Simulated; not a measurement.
# CdGaC2N2: what a guessed cell relaxes into, part 3 of 4

Where does this trial cell of CdGaC2N2 go when cell and atoms are let free?

DFT PBE, scalar-relativistic, plane waves, PAW.

### Step 5. Coarse relaxation, continued

The end of the coarse run is made exact in the group found at a tolerance of 0.06 Å and reduced to its primitive cell.

The input, input.yaml:

```yaml
crystal:
  lattice:
    - [1.5937022053, -2.7373220557, 0.0]
    - [1.5937022053, 2.7373220557, 0.0]
    - [-0.0695191409, 0.0, 11.0524011093]
  atoms:
    - { symbol: Cd, position: [0.0, 0.0, 0.5] }
    - { symbol: Ga, position: [0.0, 0.0, 0.0] }
    - { symbol: C, position: [0.9976639761, 0.9976639761, 0.8208820789] }
    - { symbol: C, position: [0.0023360239, 0.0023360239, 0.1791179211] }
    - { symbol: "N", position: [0.9976535762, 0.9976535762, 0.7154212333] }
    - { symbol: "N", position: [0.0023464238, 0.0023464238, 0.2845787667] }
basis:
  ecutwfc: 420
kpoints:
  mp_grid: { grid: [6, 6, 2] }
hamiltonian:
  xc: pbe
scf:
  occupations: { method: gaussian, width: 0.1 }
  lower_state_search: "off"
output:
  forces: true
  stress: true
  eigenvalues: true
relax:
  adjacent_minimum: "off"
  f_tol: 0.04
  max_steps: 70
  cell: { stress_tol: 0.4 }
```

Command:

```bash
$ dft run input.yaml --threads 1 --pin off --max-ram 2560MiB --backend cpu --events-out ev --progress --plain --runs-dir out
```

Standard output:

```text
Warning: RAYON_NUM_THREADS=1 ignored (pool sized by the plan → 1); use --threads N
Engine: dft, x86_64-unknown-linux-gnu
Pseudopotentials: kind: paw
Pseudopotential: Cd, paw, valence charge 20, recommended cutoff 420 eV (normal), Cd.paw
Pseudopotential: Ga, paw, valence charge 13, recommended cutoff 420 eV (normal), Ga.paw
Pseudopotential: C, paw, valence charge 4, recommended cutoff 420 eV (normal), C.paw
Pseudopotential: N, paw, valence charge 5, recommended cutoff 420 eV (normal), N.paw
Functional definition: PBE
  parameter kappa = 0.804
  parameter beta = 0.06672455060314922
  exchange = pbe_x(kappa = kappa, mu = beta*pi^2/3)
  correlation = pbe_c(beta = beta)
Crystal: 6 atoms, lattice volume = 96.432 Å³
Basis set: ecut = 420 eV, 1905 PW (Γ), exchange–correlation on 48×48×150 points (8 copies of the dense FFT grid, shifted against one another)
Bands: 32, of which v1, the nominal top of the filled ones, is band 26 counted from 1 (25 counted from 0)
Symmetry: 4 space group operations
Space group: C2/m (ITA 12), of the structure as read, at distance tolerance 4.6e-5 Å
k-points: 26 of 72
Non-local potential: Cd, projectors of the file, l = 0: 3, l = 1: 2, l = 2: 2, l = 3: 1
Non-local potential: Ga, projectors of the file, l = 0: 2, l = 1: 2, l = 2: 3, l = 3: 1
Non-local potential: C, projectors of the file, l = 0: 2, l = 1: 2, l = 2: 1
Non-local potential: N, projectors of the file, l = 0: 2, l = 1: 2, l = 2: 1
PAW form: soft (Blöchl's): semilocal exchange-correlation on the pseudo side does not see the compensation charge
PAW one-centre angular grid: Cd, 590 points (default); XC on 64 Gauss nodes
PAW one-centre angular grid: Ga, 590 points (default); XC on 64 Gauss nodes
PAW one-centre angular grid: C, 110 points (default); XC on 64 Gauss nodes
PAW one-centre angular grid: N, 110 points (default); XC on 64 Gauss nodes
Initial density: superposition of atomic densities (neutral atoms: chi_scale 0, normalization atom), corrected by the library's trained network
Initial wavefunctions: pseudopotential atomic-orbital guess
Functional: x = pbe(κ = 0.804, μ = 0.2195149727645171), c = pbe(β = 0.06672455060314922)
SCF iter   1: F=—  HF=-13303.800613 eV  |F-HF|=—  |Δ(HF+E_count)|=         —  Δρ=2.63e-2  dr2=8.22e0  ethr=1.77e-3  ⟨swp⟩=6.5  Hψ=3637  notcnv=0
preconditioner: auto → LDOS  [metal: Δε(μ)=0.018 eV  Ē_g=12.996 eV  σ=0.100 eV  W_gap=0.10  n_scr=26 (ndim 8)  ℏωp=24.8 eV  f_vac=0.021  D(μ)=4.09/eV (n_scr^D=38)  β→1.0]
SCF iter   2: F=—  HF=-13303.454401 eV  |F-HF|=—  |Δ(HF+E_count)|=   3.46e-1  Δρ=1.73e-2  dr2=1.30e0  ethr=1.77e-3  ⟨swp⟩=2.0  Hψ=1350  notcnv=0  defer=36
SCF iter   3: F=—  HF=-13303.332931 eV  |F-HF|=—  |Δ(HF+E_count)|=   1.21e-1  Δρ=1.08e-2  dr2=2.03e-1  ethr=1.77e-3  ⟨swp⟩=2.0  Hψ=1446  notcnv=0  defer=36
SCF iter   4: F=—  HF=-13303.308960 eV  |F-HF|=—  |Δ(HF+E_count)|=   2.40e-2  Δρ=3.06e-3  dr2=4.94e-2  ethr=3.98e-4  ⟨swp⟩=2.0  Hψ=1187  notcnv=0  defer=34
SCF iter   5: F=—  HF=-13303.306424 eV  |F-HF|=—  |Δ(HF+E_count)|=   2.54e-3  Δρ=2.46e-3  dr2=3.35e-2  ethr=9.70e-5  ⟨swp⟩=1.2  Hψ=802  notcnv=0  defer=34
SCF iter   6: F=—  HF=-13303.303788 eV  |F-HF|=—  |Δ(HF+E_count)|=   2.64e-3  Δρ=1.49e-3  dr2=5.34e-3  ethr=6.58e-5  ⟨swp⟩=2.0  Hψ=1070  notcnv=0  defer=34
SCF iter   7: F=—  HF=-13303.302670 eV  |F-HF|=—  |Δ(HF+E_count)|=   1.12e-3  Δρ=5.01e-4  dr2=1.06e-3  ethr=1.05e-5  ⟨swp⟩=2.0  Hψ=1242  notcnv=0  defer=34
SCF iter   8: F=—  HF=-13303.302552 eV  |F-HF|=—  |Δ(HF+E_count)|=   1.18e-4  Δρ=2.28e-4  dr2=8.22e-5  ethr=2.08e-6  ⟨swp⟩=1.5  Hψ=817  notcnv=0  defer=34
SCF iter   9: F=—  HF=-13303.302652 eV  |F-HF|=—  |Δ(HF+E_count)|=   1.01e-4  Δρ=1.10e-4  dr2=1.31e-4  ethr=1.61e-7  ⟨swp⟩=2.0  Hψ=1315  notcnv=0  defer=34
SCF iter  10: F=—  HF=-13303.302647 eV  |F-HF|=—  |Δ(HF+E_count)|=   4.84e-6  Δρ=4.69e-5  dr2=2.90e-5  ethr=1.61e-7  ⟨swp⟩=1.1  Hψ=801  notcnv=0  defer=34
SCF iter  11: F=—  HF=-13303.302646 eV  |F-HF|=—  |Δ(HF+E_count)|=   1.12e-6  Δρ=1.15e-5  dr2=9.15e-7  ethr=5.69e-8  ⟨swp⟩=1.0  Hψ=802  notcnv=0  defer=34
SCF iter  12: F=-13303.302646 eV  HF=-13303.302646 eV  |F-HF|=6.30e-9  |Δ(HF+E_count)|=  6.91e-11  Δρ=2.26e-6  dr2=1.42e-8  ethr=1.96e-10  ⟨swp⟩=8.8  Hψ=3598  notcnv=0
SCF 1 converged in 12 iterations: F = -13303.302646 eV  dr2 = 1.42e-8
relax step   1: F+E_penalty+E_count = -13303.30264630 eV  Δ(F+E_penalty+E_count) = +0.000e0 eV  max|allowed force component| = 2.280e-1 eV/Å  Δτ_max = 0.0000 Å  P = -0.246 GPa  Ω = 96.432 Å³  (12 SCF iters, dr2 threshold 1.00e-7 eV, accepted)
Crystal: 6 atoms, lattice volume = 96.646 Å³
Basis set: ecut = 420 eV, 1913 PW (Γ), exchange–correlation on 48×48×150 points (8 copies of the dense FFT grid, shifted against one another)
Initial density: handed on by an earlier stage of this run
Initial wavefunctions: those handed on with the density
iter 1 solved again at ethr=1.09e-5 eV; its pass at ethr=3.10e-3 eV (dr2=5.55e-3 eV) is discarded
SCF iter   1: F=—  HF=-13303.305338 eV  |F-HF|=—  |Δ(HF+E_count)|=         —  Δρ=1.66e-3  dr2=5.45e-3  ethr=1.09e-5  ⟨swp⟩=2.7  Hψ=4007  notcnv=0
preconditioner: auto → LDOS  [metal: Δε(μ)=0.062 eV  Ē_g=12.952 eV  σ=0.100 eV  W_gap=0.32  n_scr=26 (ndim 8)  ℏωp=24.8 eV  f_vac=0.013  D(μ)=4.16/eV (n_scr^D=38)  β→1.0]
SCF iter   2: F=—  HF=-13303.305035 eV  |F-HF|=—  |Δ(HF+E_count)|=   3.03e-4  Δρ=7.15e-4  dr2=7.01e-4  ethr=1.07e-5  ⟨swp⟩=2.0  Hψ=1319  notcnv=0
SCF iter   3: F=—  HF=-13303.304971 eV  |F-HF|=—  |Δ(HF+E_count)|=   6.38e-5  Δρ=3.98e-4  dr2=1.71e-4  ethr=1.37e-6  ⟨swp⟩=2.0  Hψ=1375  notcnv=0
SCF iter   4: F=—  HF=-13303.305051 eV  |F-HF|=—  |Δ(HF+E_count)|=   7.98e-5  Δρ=9.23e-5  dr2=9.68e-6  ethr=3.35e-7  ⟨swp⟩=2.0  Hψ=1350  notcnv=0
SCF iter   5: F=—  HF=-13303.305048 eV  |F-HF|=—  |Δ(HF+E_count)|=   3.40e-6  Δρ=3.95e-5  dr2=4.69e-6  ethr=1.90e-8  ⟨swp⟩=2.0  Hψ=1344  notcnv=0
SCF iter   6: F=—  HF=-13303.305047 eV  |F-HF|=—  |Δ(HF+E_count)|=   7.17e-7  Δρ=1.94e-5  dr2=1.06e-6  ethr=9.20e-9  ⟨swp⟩=2.0  Hψ=991  notcnv=0
SCF iter   7: F=-13303.305047 eV  HF=-13303.305047 eV  |F-HF|=1.61e-7  |Δ(HF+E_count)|=   2.19e-7  Δρ=1.02e-5  dr2=1.85e-7  ethr=1.18e-9  ⟨swp⟩=4.7  Hψ=2858  notcnv=0
SCF 2 converged in 7 iterations: F = -13303.305047 eV  dr2 = 1.85e-7
relax step   2: F+E_penalty+E_count = -13303.30504651 eV  Δ(F+E_penalty+E_count) = -2.400e-3 eV  max|allowed force component| = 1.804e-1 eV/Å  Δτ_max = 0.0055 Å  P = -0.338 GPa  Ω = 96.646 Å³  energy of the carried Pulay correction = -4.297e-4 eV  (7 SCF iters, dr2 threshold 6.00e-7 eV, accepted)
Crystal: 6 atoms, lattice volume = 95.179 Å³
Basis set: ecut = 420 eV, 1837 PW (Γ), exchange–correlation on 48×48×150 points (8 copies of the dense FFT grid, shifted against one another)
iter 1 solved again at ethr=1.28e-3 eV; its pass at ethr=3.10e-3 eV (dr2=6.50e-1 eV) is discarded
SCF iter   1: F=—  HF=-13303.361846 eV  |F-HF|=—  |Δ(HF+E_count)|=         —  Δρ=1.45e-2  dr2=6.44e-1  ethr=1.28e-3  ⟨swp⟩=1.0  Hψ=4315  notcnv=0
preconditioner: auto → LDOS  [insulator: Δε(μ)=0.187 eV  Ē_g=13.068 eV  σ=0.100 eV  W_gap=0.78  n_scr=26 (ndim 8)  ℏωp=25.0 eV  f_vac=0.014  D(μ)=1.20/eV (n_scr^D=4)  ε∞_Penn≈4.6  β→1.0]
SCF iter   2: F=—  HF=-13303.350326 eV  |F-HF|=—  |Δ(HF+E_count)|=   1.15e-2  Δρ=9.16e-3  dr2=5.72e-1  ethr=1.26e-3  ⟨swp⟩=2.2  Hψ=1139  notcnv=0
SCF iter   3: F=—  HF=-13303.311317 eV  |F-HF|=—  |Δ(HF+E_count)|=   3.90e-2  Δρ=1.74e-3  dr2=1.35e-2  ethr=1.12e-3  ⟨swp⟩=2.0  Hψ=1119  notcnv=0  defer=10
SCF iter   4: F=—  HF=-13303.310316 eV  |F-HF|=—  |Δ(HF+E_count)|=   1.00e-3  Δρ=4.80e-4  dr2=5.44e-4  ethr=2.64e-5  ⟨swp⟩=2.0  Hψ=1054  notcnv=0  defer=11
SCF iter   5: F=—  HF=-13303.310182 eV  |F-HF|=—  |Δ(HF+E_count)|=   1.33e-4  Δρ=1.48e-4  dr2=2.45e-5  ethr=1.07e-6  ⟨swp⟩=2.0  Hψ=1113  notcnv=0  defer=11
SCF iter   6: F=—  HF=-13303.310184 eV  |F-HF|=—  |Δ(HF+E_count)|=   1.73e-6  Δρ=5.74e-5  dr2=3.86e-6  ethr=4.81e-8  ⟨swp⟩=1.9  Hψ=985  notcnv=0  defer=11
SCF iter   7: F=—  HF=-13303.310184 eV  |F-HF|=—  |Δ(HF+E_count)|=   1.25e-7  Δρ=2.06e-5  dr2=1.56e-6  ethr=7.57e-9  ⟨swp⟩=2.0  Hψ=1330  notcnv=0  defer=11
SCF iter   8: F=-13303.310184 eV  HF=-13303.310184 eV  |F-HF|=2.66e-7  |Δ(HF+E_count)|=   6.66e-8  Δρ=1.06e-5  dr2=2.96e-7  ethr=1.18e-9  ⟨swp⟩=7.1  Hψ=3465  notcnv=0
SCF 3 converged in 8 iterations: F = -13303.310184 eV  dr2 = 2.96e-7
relax step   3: F+E_penalty+E_count = -13303.31018371 eV  Δ(F+E_penalty+E_count) = -5.137e-3 eV  max|allowed force component| = 2.185e-1 eV/Å  Δτ_max = 0.0474 Å  P = +0.786 GPa  Ω = 95.179 Å³  energy of the carried Pulay correction = +2.525e-3 eV  (8 SCF iters, dr2 threshold 6.00e-7 eV, accepted)
Crystal: 6 atoms, lattice volume = 96.586 Å³
Basis set: ecut = 420 eV, 1937 PW (Γ), exchange–correlation on 48×48×150 points (8 copies of the dense FFT grid, shifted against one another)
iter 1 solved again at ethr=3.67e-4 eV; its pass at ethr=3.10e-3 eV (dr2=1.87e-1 eV) is discarded
SCF iter   1: F=—  HF=-13303.323510 eV  |F-HF|=—  |Δ(HF+E_count)|=         —  Δρ=5.41e-3  dr2=1.91e-1  ethr=3.67e-4  ⟨swp⟩=1.0  Hψ=3794  notcnv=0
preconditioner: auto → LDOS  [metal: Δε(μ)=0.003 eV  Ē_g=13.001 eV  σ=0.100 eV  W_gap=0.02  n_scr=26 (ndim 8)  ℏωp=24.8 eV  f_vac=0.015  D(μ)=3.15/eV (n_scr^D=26)  β→1.0]
SCF iter   2: F=—  HF=-13303.313609 eV  |F-HF|=—  |Δ(HF+E_count)|=   9.90e-3  Δρ=2.18e-3  dr2=7.75e-3  ethr=3.67e-4  ⟨swp⟩=1.0  Hψ=832  notcnv=0
SCF iter   3: F=—  HF=-13303.312974 eV  |F-HF|=—  |Δ(HF+E_count)|=   6.35e-4  Δρ=1.55e-3  dr2=2.41e-3  ethr=1.52e-5  ⟨swp⟩=2.0  Hψ=1372  notcnv=0
SCF iter   4: F=—  HF=-13303.312527 eV  |F-HF|=—  |Δ(HF+E_count)|=   4.47e-4  Δρ=2.34e-4  dr2=8.91e-5  ethr=4.72e-6  ⟨swp⟩=2.0  Hψ=1335  notcnv=0
SCF iter   5: F=—  HF=-13303.312575 eV  |F-HF|=—  |Δ(HF+E_count)|=   4.75e-5  Δρ=1.72e-4  dr2=6.37e-5  ethr=1.75e-7  ⟨swp⟩=2.0  Hψ=1344  notcnv=0
SCF iter   6: F=—  HF=-13303.312566 eV  |F-HF|=—  |Δ(HF+E_count)|=   8.95e-6  Δρ=7.10e-5  dr2=8.73e-6  ethr=1.25e-7  ⟨swp⟩=2.0  Hψ=1093  notcnv=0
SCF iter   7: F=—  HF=-13303.312565 eV  |F-HF|=—  |Δ(HF+E_count)|=   5.72e-7  Δρ=3.31e-5  dr2=1.78e-6  ethr=1.71e-8  ⟨swp⟩=2.0  Hψ=1170  notcnv=0
SCF iter   8: F=-13303.312565 eV  HF=-13303.312565 eV  |F-HF|=3.98e-7  |Δ(HF+E_count)|=   9.33e-8  Δρ=1.90e-5  dr2=4.61e-7  ethr=1.18e-9  ⟨swp⟩=6.0  Hψ=3304  notcnv=0
SCF 4 converged in 8 iterations: F = -13303.312565 eV  dr2 = 4.61e-7
relax step   4: F+E_penalty+E_count = -13303.31256471 eV  Δ(F+E_penalty+E_count) = -2.381e-3 eV  max|allowed force component| = 3.821e-2 eV/Å  Δτ_max = 0.0158 Å  P = -0.046 GPa  Ω = 96.586 Å³  energy of the carried Pulay correction = -3.093e-4 eV  (8 SCF iters, dr2 threshold 6.00e-7 eV, accepted)
Initial wavefunctions: pseudopotential atomic-orbital guess (no wavefunctions were taken with the density)
iter 1 solved again at ethr=1.30e-7 eV; its pass at ethr=3.10e-3 eV (dr2=6.62e-5 eV) is discarded
SCF iter   1: F=—  HF=-13303.313045 eV  |F-HF|=—  |Δ(HF+E_count)|=         —  Δρ=1.52e-4  dr2=1.30e-6  ethr=1.30e-7  ⟨swp⟩=3.5  Hψ=5642  notcnv=0
preconditioner: auto → LDOS  [metal: Δε(μ)=0.033 eV  Ē_g=12.996 eV  σ=0.100 eV  W_gap=0.18  n_scr=26 (ndim 8)  ℏωp=24.8 eV  f_vac=0.015  D(μ)=4.18/eV (n_scr^D=38)  β→1.0]
SCF iter   2: F=—  HF=-13303.313384 eV  |F-HF|=—  |Δ(HF+E_count)|=   3.39e-4  Δρ=2.12e-5  dr2=3.25e-7  ethr=2.55e-9  ⟨swp⟩=2.0  Hψ=1467  notcnv=0
SCF iter   3: F=—  HF=-13303.313384 eV  |F-HF|=—  |Δ(HF+E_count)|=   1.37e-7  Δρ=1.50e-5  dr2=1.98e-7  ethr=6.37e-10  ⟨swp⟩=2.0  Hψ=1494  notcnv=0
SCF iter   4: F=—  HF=-13303.313384 eV  |F-HF|=—  |Δ(HF+E_count)|=   1.18e-8  Δρ=6.24e-6  dr2=4.99e-8  ethr=3.89e-10  ⟨swp⟩=2.0  Hψ=1123  notcnv=0
SCF iter   5: F=—  HF=-13303.313384 eV  |F-HF|=—  |Δ(HF+E_count)|=   1.73e-8  Δρ=2.95e-6  dr2=1.29e-8  ethr=9.79e-11  ⟨swp⟩=2.2  Hψ=1245  notcnv=0
SCF iter   6: F=-13303.313384 eV  HF=-13303.313384 eV  |F-HF|=7.09e-10  |Δ(HF+E_count)|=   4.70e-9  Δρ=9.83e-7  dr2=1.21e-9  ethr=7.53e-12  ⟨swp⟩=3.2  Hψ=3308  notcnv=0
SCF 5 converged in 6 iterations: F = -13303.313384 eV  dr2 = 1.21e-9
relax step   5: F+E_penalty+E_count = -13303.31338421 eV  Δ(F+E_penalty+E_count) = -8.195e-4 eV  max|allowed force component| = 3.832e-2 eV/Å  Δτ_max = 0.0000 Å  P = -0.036 GPa  Ω = 96.586 Å³  stress off target by 1.05e-1 GPa  SCF on the basis re-selected at this cell (its energy is not comparable with the rows above)  (6 SCF iters)
basis re-selected at this cell: Δ(F+E_penalty+E_count) = -8.195e-4 eV, ΔP = +0.010 GPa vs the last step (what re-selecting the basis moved, of the pressure what is left beyond the Pulay correction that the steps carried, after the strain that the cell walked since its last selection, with what the two solves' SCF thresholds leave and, on support functions, any second-order correction that the steps lacked; it is no measure of the basis error at this ecutwfc). This SCF's stress stands 1.05e-1 GPa from its target on what of the cell is left free (relax.cell.stress_tol is 4.00e-1 GPa) and its largest allowed force component is 3.83e-2 eV/Å (relax.f_tol is 4.00e-2 eV/Å): within both
SCF converged after 6 iterations
Free energy (F): -13303.313384 eV
Harris-Foulkes:  -13303.313384 eV  (|F-HF|=7.09e-10)
Internal energy: -13303.292502 eV  (E = F + TS)
E sigma→0 (E₀):  -13303.302943 eV
Entropy (-TS):   -0.020882 eV (-3.480 meV/atom)
Fermi energy:    5.965541 eV
--- Per-component energies (eV) ---
  E_band       = -672.789853
  E_kinetic    = 1046.238194
  E_local      = -7078.933372  (includes V_loc(G=0)·N_el)
  E_nonlocal   = 610.936072
  E_hartree    = 3147.378944
  E_xc         = -453.065832
  E_vxc        = -539.010928  (∫ρ·V_xc dr)
  E_paw        = -6527.279664  (= ΣΔE_a)
  E_vpaw       = -1006.779464  (= ΣTr[D̂ρ^β])
  E_aug_tail   = 0.000066  (compensation charges beyond the density's cutoff)
  E_ewald      = -4048.566911
  E_smearing   = -0.020882  (= −TS)
  E_closure    = -0.000000  (closes the sum)
  Σ components = -13303.313384   (vs F -13303.313384, Δ=0.00e0)
--- Forces (eV/Å), atoms counted from 1 ---
  atom   1  Cd     0.00000000     0.00000000    -0.00000000
  atom   2  Ga    -0.00000000     0.00000000    -0.00000000
  atom   3  C      0.00213210    -0.00000000     0.03832361
  atom   4  C     -0.00213210     0.00000000    -0.03832361
  atom   5  N     -0.00211781     0.00000000     0.00720772
  atom   6  N      0.00211781    -0.00000000    -0.00720772
  max |Σ_I F_I| component: 6.94e-18 eV/Å
--- Stress (GPa, compression-positive) ---
        0.009201      -0.000000       0.002090
       -0.000000      -0.011173       0.000000
        0.002089       0.000000      -0.105388
  P = ⅓ Tr σ = -0.0358 GPa (-0.358 kbar)
--- Band table (eV; the first three rows and the last of 26) ---
  k-point 0: bands = ["-96.3766", "-57.4827", "-57.4824", "-57.3331", "-12.1726", "-12.1339", "-9.3010", "-9.0323", "-9.0317", "-8.9192", "-8.9190", "-4.2648", "-2.8799", "-2.5202", "-2.5171", "-2.3026", "-1.9906", "-1.9904", "-1.2878", "0.4040", "3.1217", "3.1243", "3.2023", "3.2048", "3.8461", "6.1750", "10.8781", "10.8827", "10.9623", "11.6058", "11.6089", "14.0614"]
  k-point 1: bands = ["-96.3766", "-57.4827", "-57.4824", "-57.3331", "-12.1614", "-12.1453", "-9.3004", "-9.0323", "-9.0317", "-8.9192", "-8.9190", "-4.2080", "-3.1317", "-2.5202", "-2.5170", "-2.2300", "-1.9906", "-1.9904", "-0.6348", "-0.2780", "3.1489", "3.1514", "3.1754", "3.1779", "4.2403", "5.8704", "10.9316", "10.9359", "11.0916", "11.5388", "11.5419", "14.0536"]
  k-point 2: bands = ["-96.3763", "-57.4880", "-57.4839", "-57.3326", "-12.0716", "-12.0347", "-9.2889", "-9.0389", "-9.0032", "-8.9391", "-8.9234", "-3.8926", "-2.7723", "-2.5683", "-2.3612", "-2.1838", "-2.0155", "-2.0100", "-0.8663", "0.5407", "2.5257", "2.6790", "2.9927", "3.0800", "4.0459", "6.2146", "9.6827", "10.3883", "10.5493", "11.4294", "11.7510", "14.0550"]
  k-point 25: bands = ["-96.3753", "-57.5035", "-57.4883", "-57.3311", "-11.7405", "-11.7279", "-9.2567", "-9.0612", "-8.9978", "-8.9360", "-8.9148", "-2.9478", "-2.6381", "-2.4842", "-2.0892", "-2.0290", "-1.8491", "-0.8109", "0.5822", "0.7369", "0.7791", "1.5609", "2.6621", "2.7022", "4.4286", "5.9155", "8.2281", "8.7459", "8.7970", "9.7456", "10.3303", "10.8258"]
--- Relaxed structure (4 steps of the walk, 4 accepted, 1 SCFs on fresh bases) ---
  F+E_penalty+E_count = -13303.31338421 eV   max|allowed force component| = 3.832e-2 eV/Å   (the final SCF, on the basis selected at the relaxed cell)
  cell:  # Å, volume = 96.5862 Å³
    - [1.5929140543325049, -2.7613301063567, 0.004762434770634568]
    - [1.5929140543325049, 2.7613301063567, 0.004762434770634559]
    - [-0.03645704765267875, -1.625672747465133e-17, 10.979187317502896]
  atoms:
    - { symbol: Cd, position: [-8.673617379884035e-19, -8.673617379884035e-19, 0.5] }
    - { symbol: Ga, position: [-2.852722971729444e-22, -2.8527229717331967e-22, -1.3079537037711618e-20] }
    - { symbol: C, position: [0.9999892588544117, 0.9999892588544117, 0.8241735919975799] }
    - { symbol: C, position: [1.0741145588478215e-5, 1.0741145588475179e-5, 0.17582640800242014] }
    - { symbol: N, position: [1.0004464592962998, 1.0004464592962998, 0.7179045238296337] }
    - { symbol: N, position: [-0.00044645929630004067, -0.0004464592963000424, 0.28209547617036634] }
```

Wall time 20 s (1 thread of Intel Xeon at 2.80GHz (Skylake/Cascade Lake), shared host); peak memory 0.46 GiB.

Step by step:

| step | energy from step 1 (eV/cell) | largest force component (eV/Å) | pressure (GPa) | volume (Å³) |
| --- | --- | --- | --- | --- |
| 1 | 0.0000 | 0.2280 | -0.25 | 96.43 |
| 2 | -0.0024 | 0.1804 | -0.34 | 96.65 |
| 3 | -0.0075 | 0.2185 | 0.79 | 95.18 |
| 4 | -0.0099 | 0.0382 | -0.05 | 96.59 |
| 5 | -0.0107 | 0.0383 | -0.04 | 96.59 |

Step 1 is the start. Step 5 repeats the geometry before it on a plane-wave basis chosen anew for that cell, so its energy need not be comparable with the rows above.

Lengths and angles in the start's conventional setting:

|  | before | after | change |
| --- | --- | --- | --- |
| a (Å) | 3.187 | 3.186 | 0.0 % |
| b (Å) | 5.475 | 5.523 | +0.9 % |
| c (Å) | 11.053 | 10.979 | -0.7 % |
| β (°) | 90.36 | 90.02 | -0.4 % |
| volume (Å³/atom) | 16.07 | 16.10 | +0.2 % |
| shortest distance (Å) | 1.166 | 1.167 | +0.1 % |
| space group (0.01 Å) | C2/m | P6/mmm | changed |

Forces and stress were held to the start's 4 operations: a distortion of lower symmetry was not tested.

### Step 6. Spin check on a coarse mesh

The input, input.yaml:

```yaml
crystal:
  lattice:
    - [3.1868425817, 0.0, 0.0]
    - [-1.5934212909, 2.7598866337, 0.0]
    - [0.0, 0.0, 10.9792478462]
  atoms:
    - { symbol: Cd, position: [0.0, 0.0, 0.5] }
    - { symbol: Ga, position: [0.0, 0.0, 0.0] }
    - { symbol: C, position: [0.0, 0.0, 0.824173592], spin: 1.0 }
    - { symbol: C, position: [0.0, 0.0, 0.175826408], spin: 1.0 }
    - { symbol: "N", position: [0.0, 0.0, 0.7179045238], spin: 1.0 }
    - { symbol: "N", position: [0.0, 0.0, 0.2820954762], spin: 1.0 }
basis:
  ecutwfc: 420
kpoints:
  mp_grid: { grid: [6, 6, 2] }
hamiltonian:
  xc: pbe
scf:
  occupations: { method: gaussian, width: 0.1 }
  lower_state_search: "off"
output:
  forces: true
  stress: true
  eigenvalues: true
  populations: true
magnetization:
  spin_polarized: true
```

Command:

```bash
$ dft run input.yaml --threads 1 --pin off --max-ram 2560MiB --backend cpu --events-out ev --progress --plain --runs-dir out
```

Standard output (excerpt; [...] marks lines left out):

```text
[...]
SCF converged after 19 iterations
Magnetization: 0.1944 μB (25.5972 up, 25.4028 down)
Absolute magnetization: 0.1989 μB (∫|ρ↑−ρ↓|, with the PAW one-centre terms)
Spin contamination: 0.0157 ħ² per cell (⟨S²⟩ above its minimum at these occupations)
[...]
        0.000000       0.032972       0.000000
        0.000000       0.000000      -0.013106
  P = ⅓ Tr σ = 0.0176 GPa (0.176 kbar)
--- Band table (eV; the first three rows and the last of 28) ---
[...]
--- Löwdin populations: 6 sites ---
  site symbol       q [e]    m [muB]
     0     Cd     19.1714     0.0552
     1     Ga     12.8230     0.0033
     2      C      3.9835     0.0135
     3      C      3.9835     0.0135
     4      N      5.2877     0.0086
     5      N      5.2877     0.0086
  spilling = 0.009082 (of n_electrons = 51.000000)
```

Run time: 7.5 s. Hardware: 1 thread of Intel Xeon at 2.80GHz (Skylake/Cascade Lake), shared host; peak memory 0.48 GiB.

By site:

```csv
atom,moment in the atom's sphere (μB),Löwdin electrons
Cd1,0.02,19.17
Ga2,0.00,12.82
C3,0.00,3.98
C4,0.00,3.98
N5,0.00,5.29
N6,0.00,5.29
```

The Löwdin counts miss 0.46 of the 51 electrons, which the atomic orbitals do not span, so they are no charges.

The same cell is solved with trial moments on C and N. The largest site moment that stays is 0.02 μB and the cell's total 0.19 μB. The workflow keeps spin only above 0.25 μB on a site, so the next run goes without spin.

(Part 3 of 4 ends here.)
